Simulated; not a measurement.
**CuH6Os: one candidate of a structure search**

The task: take a trial cell of CuH6Os to zero force and stress.

Computed with an electronic-structure code (DFT PBE, scalar-relativistic, plane waves, PAW, unless a step's input says otherwise).

## Step 1: The structure to begin with

It takes space group Fm-3m (No. 225, cubic). The conventional cell has a = 6.750 Å, b = 6.750 Å, c = 6.750 Å, α = 90.00°, β = 90.00°, γ = 90.00°. Cu (site symmetry m-3m) is surrounded by 6 H at 1.69 Å. H (site symmetry 4mm) has 1 Cu at 1.69 Å and 1 Os at 1.69 Å as nearest neighbours. Os (site symmetry m-3m) has 6 H at 1.69 Å as nearest neighbours.

Coordinates:

```cif
data_structure
_symmetry_space_group_name_H-M 'P 1'
_symmetry_Int_Tables_number 1
_cell_length_a 4.7733
_cell_length_b 4.7733
_cell_length_c 4.7733
_cell_angle_alpha 60.000
_cell_angle_beta 60.000
_cell_angle_gamma 60.000
_cell_volume 76.90
loop_
_atom_site_label
_atom_site_type_symbol
_atom_site_fract_x
_atom_site_fract_y
_atom_site_fract_z
_atom_site_occupancy
Cu1 Cu 0.00000 0.00000 0.00000 1
H1 H 0.75000 0.25000 0.25000 1
H2 H 0.25000 0.75000 0.75000 1
H3 H 0.25000 0.75000 0.25000 1
H4 H 0.75000 0.25000 0.75000 1
H5 H 0.25000 0.25000 0.75000 1
H6 H 0.75000 0.75000 0.25000 1
Os1 Os 0.50000 0.50000 0.50000 1
```

The cell is invented: ordered mixture on the cation sites of rhenium trioxide (Fm-3m, No. 225). Its size is a rough estimate.

## Step 2: Probe: one point on a coarse mesh

The input, input.yaml:

```yaml
crystal:
  lattice:
    - [0.0, 3.37521997, 3.37521997]
    - [3.37521997, 0.0, 3.37521997]
    - [3.37521997, 3.37521997, 0.0]
  atoms:
    - { symbol: Cu, position: [0.0, 0.0, 0.0] }
    - { symbol: H, position: [0.75, 0.25, 0.25] }
    - { symbol: H, position: [0.25, 0.75, 0.75] }
    - { symbol: H, position: [0.25, 0.75, 0.25] }
    - { symbol: H, position: [0.75, 0.25, 0.75] }
    - { symbol: H, position: [0.25, 0.25, 0.75] }
    - { symbol: H, position: [0.75, 0.75, 0.25] }
    - { symbol: Os, position: [0.5, 0.5, 0.5] }
basis:
  ecutwfc: 420
kpoints:
  mp_grid: { grid: [4, 4, 4] }
hamiltonian:
  xc: pbe
scf:
  occupations: { method: gaussian, width: 0.1 }
  lower_state_search: "off"
output:
  forces: true
  stress: true
  eigenvalues: true
```

Launch:

```bash
> dft run input.yaml --threads 1 --pin off --max-ram 2048MiB --backend cpu --events-out ev --progress --plain --runs-dir out
```

What it wrote, cut to the lines that bear on the results:

```text
Warning: RAYON_NUM_THREADS=1 ignored (pool sized by the plan → 1); use --threads N
[...]
Pseudopotentials: kind: paw
Pseudopotential: Cu, paw, valence charge 19, recommended cutoff 420 eV (normal), Cu.paw
Pseudopotential: H, paw, valence charge 1, recommended cutoff 420 eV (normal), H.paw
Pseudopotential: Os, paw, valence charge 16, recommended cutoff 420 eV (normal), Os.paw
Functional definition: PBE
[...]
Crystal: 8 atoms, lattice volume = 76.902 Å³
Basis set: ecut = 420 eV, 1459 PW (Γ), exchange–correlation on 64×64×64 points (8 copies of the dense FFT grid, shifted against one another)
Bands: 29, of which v1, the nominal top of the filled ones, is band 21 counted from 1 (20 counted from 0)
Symmetry: 48 space group operations
[...]
Fermi energy:    4.465100 eV
[...]
--- Forces (eV/Å), atoms counted from 1 ---
  atom   1  Cu    -0.00000000     0.00000000     0.00000000
  atom   2  H     -0.70828716     0.00000000     0.00000000
  atom   3  H      0.70828716    -0.00000000     0.00000000
  atom   4  H     -0.00000000    -0.70828716    -0.00000000
  atom   5  H      0.00000000     0.70828716    -0.00000000
  atom   6  H      0.00000000    -0.00000000    -0.70828716
  atom   7  H      0.00000000    -0.00000000     0.70828716
  atom   8  Os     0.00000000    -0.00000000    -0.00000000
[...]
--- Stress (GPa, compression-positive) ---
        0.015103      -0.000000       0.000000
       -0.000000       0.015103      -0.000000
       -0.000000       0.000000       0.015103
  P = ⅓ Tr σ = 0.0151 GPa (0.151 kbar)
--- Band table (eV; the first three rows and the last of 8) ---
[... band rows left out ...]
[...]
```

Run time: 1.6 s. Hardware: 1 thread of Arm Neoverse V1, shared host; peak memory 0.32 GiB.

From the probe: pressure 0.0 GPa, largest force 0.71 eV/Å, gap on this mesh none (metal). A guess like this is first relaxed loosely on the coarse mesh.

## Step 3: Coarse relaxation

Edit input.yaml of step 2 so:

```diff
@@ -27 +27,6 @@
   eigenvalues: true
+relax:
+  adjacent_minimum: "off"
+  f_tol: 0.04
+  max_steps: 70
+  cell: { stress_tol: 0.4 }
```

Launch:

```bash
> dft run input.yaml --threads 1 --pin off --max-ram 2048MiB --backend cpu --events-out ev --progress --plain --runs-dir out
```

What it wrote:

```text
Warning: RAYON_NUM_THREADS=1 ignored (pool sized by the plan → 1); use --threads N
Engine: dft, aarch64-unknown-linux-gnu
[... 5 set-up lines as earlier in the session ...]
  parameter kappa = 0.804
  parameter beta = 0.06672455060314922
  exchange = pbe_x(kappa = kappa, mu = beta*pi^2/3)
  correlation = pbe_c(beta = beta)
Crystal: 8 atoms, lattice volume = 76.902 Å³
Basis set: ecut = 420 eV, 1459 PW (Γ), exchange–correlation on 64×64×64 points (8 copies of the dense FFT grid, shifted against one another)
Bands: 29, of which v1, the nominal top of the filled ones, is band 21 counted from 1 (20 counted from 0)
[... 1 set-up line as earlier in the session ...]
Space group: Fm-3m (ITA 225), of the structure as read, at distance tolerance 4.3e-5 Å
k-points: 8 of 64
Non-local potential: Cu, projectors of the file, l = 0: 3, l = 1: 2, l = 2: 3, l = 3: 1
Non-local potential: H, projectors of the file, l = 0: 2, l = 1: 1
Non-local potential: Os, projectors of the file, l = 0: 3, l = 1: 2, l = 2: 2, l = 3: 1
PAW form: soft (Blöchl's): semilocal exchange-correlation on the pseudo side does not see the compensation charge
PAW one-centre angular grid: Cu, 590 points (default); XC on 64 Gauss nodes
PAW one-centre angular grid: H, 110 points (default); XC on 64 Gauss nodes
PAW one-centre angular grid: Os, 590 points (default); XC on 64 Gauss nodes
Initial density: superposition of atomic densities (neutral atoms: chi_scale 0, normalization atom), corrected by the library's trained network
Initial wavefunctions: pseudopotential atomic-orbital guess
Functional: x = pbe(κ = 0.804, μ = 0.2195149727645171), c = pbe(β = 0.06672455060314922)
SCF iter   1: F=—  HF=-18099.322428 eV  |F-HF|=—  |Δ(HF+E_count)|=         —  Δρ=1.97e-2  dr2=3.31e-1  ethr=1.77e-3  ⟨swp⟩=5.1  Hψ=987  notcnv=0  defer=3
preconditioner: auto → LDOS  [insulator: Δε(μ)=0.098 eV  Ē_g=9.778 eV  σ=0.100 eV  W_gap=0.51  n_scr=14 (ndim 8)  ℏωp=21.2 eV  f_vac=0.116  D(μ)=7.09/eV (n_scr^D=88)  ε∞_Penn≈5.7  β→1.0]
SCF iter   2: F=—  HF=-18099.318076 eV  |F-HF|=—  |Δ(HF+E_count)|=   4.35e-3  Δρ=1.21e-2  dr2=9.62e-2  ethr=8.07e-4  ⟨swp⟩=2.0  Hψ=333  notcnv=0  defer=21
SCF iter   3: F=—  HF=-18099.319365 eV  |F-HF|=—  |Δ(HF+E_count)|=   1.29e-3  Δρ=8.63e-3  dr2=5.10e-2  ethr=2.35e-4  ⟨swp⟩=2.0  Hψ=322  notcnv=0  defer=21
SCF iter   4: F=—  HF=-18099.317182 eV  |F-HF|=—  |Δ(HF+E_count)|=   2.18e-3  Δρ=3.89e-3  dr2=1.19e-2  ethr=1.24e-4  ⟨swp⟩=1.0  Hψ=285  notcnv=0  defer=21
SCF iter   5: F=—  HF=-18099.316610 eV  |F-HF|=—  |Δ(HF+E_count)|=   5.72e-4  Δρ=9.84e-4  dr2=6.99e-4  ethr=2.89e-5  ⟨swp⟩=1.0  Hψ=222  notcnv=0  defer=21
SCF iter   6: F=—  HF=-18099.316567 eV  |F-HF|=—  |Δ(HF+E_count)|=   4.24e-5  Δρ=6.05e-5  dr2=1.92e-6  ethr=1.70e-6  ⟨swp⟩=1.1  Hψ=212  notcnv=0  defer=21
SCF iter   7: F=—  HF=-18099.316578 eV  |F-HF|=—  |Δ(HF+E_count)|=   1.13e-5  Δρ=2.55e-5  dr2=4.64e-7  ethr=4.69e-9  ⟨swp⟩=2.0  Hψ=340  notcnv=0  defer=21
SCF iter   8: F=-18099.316578 eV  HF=-18099.316578 eV  |F-HF|=4.38e-8  |Δ(HF+E_count)|=   4.67e-8  Δρ=8.60e-6  dr2=6.33e-8  ethr=2.44e-10  ⟨swp⟩=7.2  Hψ=1077  notcnv=0
SCF 1 converged in 8 iterations: F = -18099.316578 eV  dr2 = 6.33e-8
relax step   1: F+E_penalty+E_count = -18099.31657842 eV  Δ(F+E_penalty+E_count) = +0.000e0 eV  max|allowed force component| = 7.083e-1 eV/Å  Δτ_max = 0.0000 Å  P = +0.015 GPa  Ω = 76.902 Å³  (8 SCF iters, dr2 threshold 1.00e-7 eV, accepted)
Crystal: 8 atoms, lattice volume = 76.915 Å³
Initial density: handed on by an earlier stage of this run
Initial wavefunctions: those handed on with the density
iter 1 solved again at ethr=3.41e-4 eV; its pass at ethr=3.10e-3 eV (dr2=1.40e-1 eV) is discarded
SCF iter   1: F=—  HF=-18099.415234 eV  |F-HF|=—  |Δ(HF+E_count)|=         —  Δρ=8.91e-3  dr2=1.42e-1  ethr=3.41e-4  ⟨swp⟩=1.8  Hψ=921  notcnv=0
preconditioner: auto → LDOS  [insulator: Δε(μ)=0.115 eV  Ē_g=9.764 eV  σ=0.100 eV  W_gap=0.58  n_scr=14 (ndim 8)  ℏωp=21.2 eV  f_vac=0.104  D(μ)=8.70/eV (n_scr^D=112)  ε∞_Penn≈5.7  β→1.0]
SCF iter   2: F=—  HF=-18099.402414 eV  |F-HF|=—  |Δ(HF+E_count)|=   1.28e-2  Δρ=3.64e-3  dr2=2.04e-2  ethr=3.41e-4  ⟨swp⟩=2.4  Hψ=322  notcnv=0
SCF iter   3: F=—  HF=-18099.402508 eV  |F-HF|=—  |Δ(HF+E_count)|=   9.42e-5  Δρ=4.97e-3  dr2=1.59e-2  ethr=4.98e-5  ⟨swp⟩=2.0  Hψ=374  notcnv=0
SCF iter   4: F=—  HF=-18099.401161 eV  |F-HF|=—  |Δ(HF+E_count)|=   1.35e-3  Δρ=9.63e-4  dr2=6.45e-4  ethr=3.88e-5  ⟨swp⟩=1.0  Hψ=248  notcnv=0
SCF iter   5: F=—  HF=-18099.401184 eV  |F-HF|=—  |Δ(HF+E_count)|=   2.27e-5  Δρ=1.78e-4  dr2=2.28e-5  ethr=1.57e-6  ⟨swp⟩=1.1  Hψ=276  notcnv=0
SCF iter   6: F=—  HF=-18099.401188 eV  |F-HF|=—  |Δ(HF+E_count)|=   4.27e-6  Δρ=1.20e-4  dr2=1.43e-5  ethr=5.56e-8  ⟨swp⟩=1.2  Hψ=234  notcnv=0
SCF iter   7: F=-18099.401187 eV  HF=-18099.401187 eV  |F-HF|=2.65e-7  |Δ(HF+E_count)|=   7.06e-7  Δρ=1.58e-5  dr2=3.25e-7  ethr=1.95e-9  ⟨swp⟩=5.8  Hψ=941  notcnv=0
SCF 2 converged in 7 iterations: F = -18099.401187 eV  dr2 = 3.25e-7
relax step   2: F+E_penalty+E_count = -18099.40118721 eV  Δ(F+E_penalty+E_count) = -8.461e-2 eV  max|allowed force component| = 9.058e-2 eV/Å  Δτ_max = 0.0357 Å  P = -1.759 GPa  Ω = 76.915 Å³  energy of the carried Pulay correction = -1.417e-5 eV  (7 SCF iters, dr2 threshold 8.00e-7 eV, accepted)
Crystal: 8 atoms, lattice volume = 74.829 Å³
iter 1 solved again at ethr=2.74e-4 eV; its pass at ethr=3.10e-3 eV (dr2=1.13e-1 eV) is discarded
SCF iter   1: F=—  HF=-18099.427329 eV  |F-HF|=—  |Δ(HF+E_count)|=         —  Δρ=1.35e-2  dr2=1.13e-1  ethr=2.74e-4  ⟨swp⟩=1.1  Hψ=1076  notcnv=0
preconditioner: auto → LDOS  [insulator: Δε(μ)=0.116 eV  Ē_g=9.895 eV  σ=0.100 eV  W_gap=0.59  n_scr=14 (ndim 8)  ℏωp=21.5 eV  f_vac=0.100  D(μ)=6.69/eV (n_scr^D=64)  ε∞_Penn≈5.7  β→1.0]
SCF iter   2: F=—  HF=-18099.421849 eV  |F-HF|=—  |Δ(HF+E_count)|=   5.48e-3  Δρ=8.42e-3  dr2=3.08e-2  ethr=2.74e-4  ⟨swp⟩=2.0  Hψ=361  notcnv=0
SCF iter   3: F=—  HF=-18099.419914 eV  |F-HF|=—  |Δ(HF+E_count)|=   1.94e-3  Δρ=4.61e-3  dr2=1.30e-2  ethr=7.50e-5  ⟨swp⟩=2.0  Hψ=418  notcnv=0  defer=6
SCF iter   4: F=—  HF=-18099.418748 eV  |F-HF|=—  |Δ(HF+E_count)|=   1.17e-3  Δρ=7.98e-4  dr2=2.76e-4  ethr=3.17e-5  ⟨swp⟩=1.0  Hψ=212  notcnv=0  defer=6
SCF iter   5: F=—  HF=-18099.418683 eV  |F-HF|=—  |Δ(HF+E_count)|=   6.44e-5  Δρ=2.62e-4  dr2=4.67e-5  ethr=6.74e-7  ⟨swp⟩=2.0  Hψ=279  notcnv=0  defer=6
SCF iter   6: F=—  HF=-18099.418686 eV  |F-HF|=—  |Δ(HF+E_count)|=   2.52e-6  Δρ=1.28e-4  dr2=1.25e-5  ethr=1.14e-7  ⟨swp⟩=1.0  Hψ=212  notcnv=0  defer=6
SCF iter   7: F=-18099.418686 eV  HF=-18099.418686 eV  |F-HF|=1.04e-7  |Δ(HF+E_count)|=   8.67e-8  Δρ=1.57e-5  dr2=1.95e-7  ethr=1.95e-9  ⟨swp⟩=6.1  Hψ=960  notcnv=0
SCF 3 converged in 7 iterations: F = -18099.418686 eV  dr2 = 1.95e-7
relax step   3: F+E_penalty+E_count = -18099.41868575 eV  Δ(F+E_penalty+E_count) = -1.750e-2 eV  max|allowed force component| = 1.940e-2 eV/Å  Δτ_max = 0.0115 Å  P = -0.130 GPa  Ω = 74.829 Å³  energy of the carried Pulay correction = +2.329e-3 eV  (7 SCF iters, dr2 threshold 8.00e-7 eV, accepted)
Initial wavefunctions: pseudopotential atomic-orbital guess (no wavefunctions were taken with the density)
iter 1 solved again at ethr=5.32e-7 eV; its pass at ethr=3.10e-3 eV (dr2=2.18e-4 eV) is discarded
SCF iter   1: F=—  HF=-18099.416722 eV  |F-HF|=—  |Δ(HF+E_count)|=         —  Δρ=8.04e-5  dr2=5.54e-7  ethr=5.32e-7  ⟨swp⟩=3.0  Hψ=1498  notcnv=0
preconditioner: auto → LDOS  [insulator: Δε(μ)=0.116 eV  Ē_g=9.945 eV  σ=0.100 eV  W_gap=0.59  n_scr=14 (ndim 8)  ℏωp=21.5 eV  f_vac=0.101  D(μ)=6.97/eV (n_scr^D=88)  ε∞_Penn≈5.7  β→1.0]
SCF iter   2: F=—  HF=-18099.416724 eV  |F-HF|=—  |Δ(HF+E_count)|=   1.94e-6  Δρ=7.63e-5  dr2=3.57e-6  ethr=1.35e-9  ⟨swp⟩=2.1  Hψ=400  notcnv=0
SCF iter   3: F=—  HF=-18099.416724 eV  |F-HF|=—  |Δ(HF+E_count)|=   3.10e-7  Δρ=1.90e-5  dr2=1.94e-7  ethr=1.35e-9  ⟨swp⟩=2.0  Hψ=380  notcnv=0
SCF iter   4: F=-18099.416724 eV  HF=-18099.416724 eV  |F-HF|=1.27e-9  |Δ(HF+E_count)|=   8.43e-9  Δρ=1.73e-6  dr2=1.89e-9  ethr=1.25e-11  ⟨swp⟩=3.8  Hψ=930  notcnv=0
SCF 4 converged in 4 iterations: F = -18099.416724 eV  dr2 = 1.89e-9
relax step   4: F+E_penalty+E_count = -18099.41672370 eV  Δ(F+E_penalty+E_count) = +1.962e-3 eV  max|allowed force component| = 1.936e-2 eV/Å  Δτ_max = 0.0000 Å  P = -0.149 GPa  Ω = 74.829 Å³  stress off target by 1.49e-1 GPa  SCF on the basis re-selected at this cell (its energy is not comparable with the rows above)  (4 SCF iters)
basis re-selected at this cell: Δ(F+E_penalty+E_count) = +1.962e-3 eV, ΔP = -0.019 GPa vs the last step (what re-selecting the basis moved, of the pressure what is left beyond the Pulay correction that the steps carried, after the strain that the cell walked since its last selection, with what the two solves' SCF thresholds leave and, on support functions, any second-order correction that the steps lacked; it is no measure of the basis error at this ecutwfc). This SCF's stress stands 1.49e-1 GPa from its target on what of the cell is left free (relax.cell.stress_tol is 4.00e-1 GPa) and its largest allowed force component is 1.94e-2 eV/Å (relax.f_tol is 4.00e-2 eV/Å): within both
SCF converged after 4 iterations
Free energy (F): -18099.416724 eV
Harris-Foulkes:  -18099.416724 eV  (|F-HF|=1.27e-9)
Internal energy: -18099.381884 eV  (E = F + TS)
E sigma→0 (E₀):  -18099.399304 eV
Entropy (-TS):   -0.034840 eV (-4.355 meV/atom)
Fermi energy:    4.844829 eV
--- Per-component energies (eV) ---
  E_band       = -962.351564
  E_kinetic    = 939.037694
  E_local      = -7832.468853  (includes V_loc(G=0)·N_el)
  E_nonlocal   = 391.284306
  E_hartree    = 3329.284789
  E_xc         = -406.408197
  E_vxc        = -464.112658  (∫ρ·V_xc dr)
  E_paw        = -10672.131453  (= ΣΔE_a)
  E_vpaw       = -654.656326  (= ΣTr[D̂ρ^β])
  E_aug_tail   = -0.006827  (compensation charges beyond the density's cutoff)
  E_ewald      = -3847.973343
  E_smearing   = -0.034840  (= −TS)
  E_closure    = 0.000000  (closes the sum)
  Σ components = -18099.416724   (vs F -18099.416724, Δ=0.00e0)
--- Forces (eV/Å), atoms counted from 1 ---
  atom   1  Cu     0.00000000    -0.00000000     0.00000000
  atom   2  H      0.01936235    -0.00000000    -0.00000000
  atom   3  H     -0.01936235     0.00000000     0.00000000
  atom   4  H     -0.00000000     0.01936235    -0.00000000
  atom   5  H      0.00000000    -0.01936235     0.00000000
  atom   6  H     -0.00000000     0.00000000     0.01936235
  atom   7  H      0.00000000    -0.00000000    -0.01936235
  atom   8  Os     0.00000000    -0.00000000     0.00000000
  max |Σ_I F_I| component: 3.70e-18 eV/Å
--- Stress (GPa, compression-positive) ---
       -0.148976       0.000000      -0.000000
        0.000000      -0.148976       0.000000
        0.000000       0.000000      -0.148976
  P = ⅓ Tr σ = -0.1490 GPa (-1.490 kbar)
--- Band table (eV; the first three rows and the last of 8) ---
  k-point 0: bands = ["-108.2047", "-79.8717", "-65.5561", "-65.5561", "-65.5561", "-39.3518", "-39.3518", "-39.3518", "-3.3637", "-0.6177", "-0.6177", "1.8394", "1.8394", "1.8394", "2.9975", "2.9975", "2.9975", "3.0373", "3.0373", "4.5532", "4.5532", "4.5532", "8.9557", "13.7014", "13.7014", "13.7219", "13.7219", "13.7219", "14.9664"]
  k-point 1: bands = ["-108.2047", "-79.8717", "-65.5561", "-65.5561", "-65.5561", "-39.3523", "-39.3519", "-39.3519", "-2.7811", "-0.4172", "-0.4172", "1.2466", "1.3681", "1.3681", "1.8913", "1.8913", "1.9299", "4.5615", "4.5615", "4.5943", "5.0584", "5.0584", "10.5775", "10.9259", "10.9259", "12.1344", "14.1252", "15.2655", "15.2655"]
  k-point 2: bands = ["-108.2047", "-79.8717", "-65.5561", "-65.5561", "-65.5561", "-39.3527", "-39.3520", "-39.3520", "-1.1584", "-1.0796", "0.1269", "0.1269", "0.3273", "0.3273", "1.9193", "1.9301", "1.9301", "4.5642", "4.6937", "4.6937", "6.3368", "6.3368", "9.3933", "9.3933", "10.8509", "12.2061", "15.4080", "15.4080", "15.9386"]
  k-point 7: bands = ["-108.2047", "-79.8717", "-65.5561", "-65.5561", "-65.5561", "-39.3524", "-39.3524", "-39.3522", "-1.7096", "-1.0596", "-0.0461", "0.1850", "1.6544", "1.6544", "1.9594", "2.0556", "2.0556", "3.1362", "4.3182", "4.6937", "4.6937", "4.9040", "9.0009", "10.0683", "13.1753", "13.1753", "16.3729", "16.8274", "16.8274"]
--- Relaxed structure (3 steps of the walk, 3 accepted, 1 SCFs on fresh bases) ---
  F+E_penalty+E_count = -18099.41672370 eV   max|allowed force component| = 1.936e-2 eV/Å   (the final SCF, on the basis selected at the relaxed cell)
  cell:  # Å, volume = 74.8286 Å³
    - [-1.7833802115134564e-34, 3.3446129234043154, 3.3446129234043154]
    - [3.3446129234043154, -2.4203017156254052e-34, 3.3446129234043154]
    - [3.3446129234043154, 3.3446129234043154, -2.929838918914964e-34]
  atoms:
    - { symbol: Cu, position: [-1.2848966077733932e-19, -1.2848966077733952e-19, 1.2848966077733952e-19] }
    - { symbol: H, position: [0.7569965275932665, 0.24300347240673348, 0.24300347240673348] }
    - { symbol: H, position: [0.24300347240673337, 0.7569965275932666, 0.7569965275932666] }
    - { symbol: H, position: [0.24300347240673348, 0.7569965275932665, 0.24300347240673348] }
    - { symbol: H, position: [0.7569965275932666, 0.24300347240673337, 0.7569965275932666] }
    - { symbol: H, position: [0.2430034724067335, 0.2430034724067335, 0.7569965275932665] }
    - { symbol: H, position: [0.7569965275932666, 0.7569965275932666, 0.24300347240673337] }
    - { symbol: Os, position: [0.5, 0.5, 0.5] }
```

Wall time 6.8 s (1 thread of Arm Neoverse V1, shared host); peak memory 0.33 GiB.

Relaxation path:

| step | E - E(step 1) (eV/cell) | largest force component (eV/Å) | pressure (GPa) | volume (Å³) |
| --- | --- | --- | --- | --- |
| 1 | 0.0000 | 0.7083 | 0.02 | 76.90 |
| 2 | -0.0846 | 0.0906 | -1.76 | 76.91 |
| 3 | -0.1021 | 0.0194 | -0.13 | 74.83 |
| 4 | -0.1001 | 0.0194 | -0.15 | 74.83 |

Step 1 is the start. Step 4 repeats the geometry before it on a plane-wave basis chosen anew for that cell, so its energy need not be comparable with the rows above.

Lengths and angles in the start's conventional setting:

|  | before | after | change |
| --- | --- | --- | --- |
| a (Å) | 6.750 | 6.689 | -0.9 % |
| b (Å) | 6.750 | 6.689 | -0.9 % |
| c (Å) | 6.750 | 6.689 | -0.9 % |
| volume (Å³/atom) | 9.61 | 9.35 | -2.7 % |
| shortest distance (Å) | 1.688 | 1.626 | -3.7 % |
| space group (0.01 Å) | Fm-3m | Fm-3m | same |

The run keeps the 48 symmetry operations of the start, so it could not have lowered the symmetry.

## Step 4: Spin check on a coarse mesh

The input, input.yaml:

```yaml
crystal:
  lattice:
    - [0.0, 3.3446129234, 3.3446129234]
    - [3.3446129234, 0.0, 3.3446129234]
    - [3.3446129234, 3.3446129234, 0.0]
  atoms:
    - { symbol: Cu, position: [0.0, 0.0, 0.0] }
    - { symbol: H, position: [0.7569965276, 0.2430034724, 0.2430034724] }
    - { symbol: H, position: [0.2430034724, 0.7569965276, 0.7569965276] }
    - { symbol: H, position: [0.2430034724, 0.7569965276, 0.2430034724] }
    - { symbol: H, position: [0.7569965276, 0.2430034724, 0.7569965276] }
    - { symbol: H, position: [0.2430034724, 0.2430034724, 0.7569965276] }
    - { symbol: H, position: [0.7569965276, 0.7569965276, 0.2430034724] }
    - { symbol: Os, position: [0.5, 0.5, 0.5], spin: 1.0 }
basis:
  ecutwfc: 420
kpoints:
  mp_grid: { grid: [4, 4, 4] }
hamiltonian:
  xc: pbe
scf:
  occupations: { method: gaussian, width: 0.1 }
  lower_state_search: "off"
output:
  forces: true
  stress: true
  eigenvalues: true
  populations: true
magnetization:
  spin_polarized: true
```

Launch:

```bash
> dft run input.yaml --threads 1 --pin off --max-ram 2048MiB --backend cpu --events-out ev --progress --plain --runs-dir out
```

What it wrote, cut to the lines that bear on the results:

```text
[...]
SCF converged after 25 iterations
Magnetization: 2.3104 μB (21.6552 up, 19.3448 down)
Absolute magnetization: 2.3227 μB (∫|ρ↑−ρ↓|, with the PAW one-centre terms)
Spin contamination: 0.0104 ħ² per cell (⟨S²⟩ above its minimum at these occupations)
[...]
Free energy (F): -18099.697397 eV
[...]
E sigma→0 (E₀):  -18099.677304 eV
Entropy (-TS):   -0.040187 eV (-5.023 meV/atom)
Fermi energy:    5.047540 eV
[...]
  P = ⅓ Tr σ = 2.7378 GPa (27.378 kbar)
--- Band table (eV; the first three rows and the last of 16) ---
[...]
--- Löwdin populations: 8 sites ---
  site symbol       q [e]    m [muB]
     0     Cu     18.0872     0.1353
     1      H      1.2574     0.0382
     2      H      1.2574     0.0382
     3      H      1.2574     0.0382
     4      H      1.2574     0.0382
     5      H      1.2574     0.0382
     6      H      1.2574     0.0382
     7     Os     15.2217     1.9403
  spilling = 0.003585 (of n_electrons = 41.000000)
```

Wall time 6.6 s (1 thread of Arm Neoverse V1, shared host); peak memory 0.33 GiB.

Site by site:

| atom | moment in the atom's sphere (μB) | Löwdin electrons |
| --- | --- | --- |
| Cu1 | 0.16 | 18.09 |
| H2 | 0.03 | 1.26 |
| H3 | 0.03 | 1.26 |
| H4 | 0.03 | 1.26 |
| H5 | 0.03 | 1.26 |
| H6 | 0.03 | 1.26 |
| H7 | 0.03 | 1.26 |
| Os8 | 0.76 | 15.22 |

The same cell is solved with trial moments on Os. The largest site moment that stays is 0.76 μB and the cell's total 2.31 μB. The workflow keeps spin only above 0.25 μB on a site, so spin is kept from here on.

[end of part 1 of 3]
